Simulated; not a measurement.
# Bi2Te3: the band gap up the ladder of functionals

An exercise on one series of results from a longer session: the logs are not shown, and one member is left open.

Code: an electronic-structure code. PAW datasets, plane waves. The values are computed, spin-unpolarised, and not measurements.

### The structure to begin with

The cell was relaxed beforehand with r2SCAN+rVV10.

It is trigonal, R-3m (No. 166); conventional cell a = 4.391 Å, c = 31.361 Å, 34.92 Å³ an atom. Near Bi stand 6 Te at 3.06–3.25 Å; near Te stand 3 Bi at 3.06 Å; near Te stand 6 Bi at 3.25 Å.

The structure in full:

```
CELL_PARAMETERS angstrom
2.19572 1.26770 10.45363
-2.19572 1.26770 10.45363
0.00000 -2.53540 10.45363
ATOMIC_POSITIONS crystal
Bi 0.39836 0.39836 0.39836
Bi 0.60164 0.60164 0.60164
Te 0.21359 0.21359 0.21359
Te 0.78641 0.78641 0.78641
Te 0.00000 0.00000 0.00000
```

The first run:

Contents of input.yaml:

```yaml
crystal:
  lattice:
    - [2.1957198825, 1.2676994652, 10.4536323416]
    - [-2.1957198825, 1.2676994652, 10.4536323416]
    - [0.0, -2.5353989304, 10.4536323416]
  atoms:
    - { symbol: Bi, position: [0.3983600948, 0.3983600948, 0.3983600948] }
    - { symbol: Bi, position: [0.6016399052, 0.6016399052, 0.6016399052] }
    - { symbol: Te, position: [0.2135944935, 0.2135944935, 0.2135944935] }
    - { symbol: Te, position: [0.7864055065, 0.7864055065, 0.7864055065] }
    - { symbol: Te, position: [0.0, 0.0, 0.0] }
kpoints:
  mp_grid: { grid: [8, 8, 8] }
  band_path:
    path:
      - [[0.0, 0.0, 0.0], [0.5, 0.5, 0.5], [0.823529251858, 0.176470748142, 0.5]]
      - [[0.5, -0.176470748142, 0.176470748142], [0.5, -8.10966949672e-17, -1.671431283094e-16], [0.0, 0.0, 0.0], [0.338235374071, -0.338235374071, -6.719979114566e-17]]
      - [[0.661764625929, 1.128977875897e-16, 0.338235374071], [0.5, 1.877551268559e-16, 0.5], [0.0, 0.0, 0.0]]
    npoints: 10
hamiltonian:
  xc: pbe
scf:
  occupations: { method: fermi_dirac, width: 0.02 }
  n_extra_bands: 5
output:
  forces: true
  stress: true
  eigenvalues: true
```

Started as:

```
dft run input.yaml --threads 2 --pin off --max-ram 20275MiB --backend cpu --events-out ev --progress --plain --runs-dir out
```

Among the steps run: Band structure with PBE; r2SCAN; Single point with HSE06; Single point with PBE+SOC; PBE0 at the same geometry.

One table of the session follows, with a row left open; its other results are not shown here.

```
  level  gap (eV)
    PBE      0.44
 r2SCAN      0.70
  HSE06      0.84
PBE+SOC      0.10
   PBE0         ?
```

**Question.** Estimate the row for PBE0.

As computed: gap (eV): 1.38. In the column «gap (eV)» it is the highest.

Meshes: PBE 8×8×8, r2SCAN 8×8×8, HSE06 4×4×4, PBE+SOC 8×8×8, PBE0 4×4×4

Caveats from the session: Spin-orbit coupling changes the PBE gap by -0.34 eV, and the other levels here lack it unless marked. Levels not so marked lack spin-orbit coupling, so their miss is not the functional's alone. Warnings in the runs' records: stress exchange threshold loose, stress scf threshold loose.

Run times: 5 timed runs behind this (inputs of 5 atoms) took 9.6 to 99 s of wall time each (median 20 s), on 2 threads of AMD EPYC 7R13 (Zen 3), plus one NVIDIA H100 GPU for 3 of the runs. Of these: PBE band structure, 14 s on 2 threads; r2SCAN single point, 20 s on 2 threads; HSE06 single point, 55 s on one NVIDIA H100 GPU, with 2 threads; PBE0 single point, 99 s on one NVIDIA H100 GPU, with 2 threads. Each time covers all that its run computed. The hosts were shared, and the program was a development build.
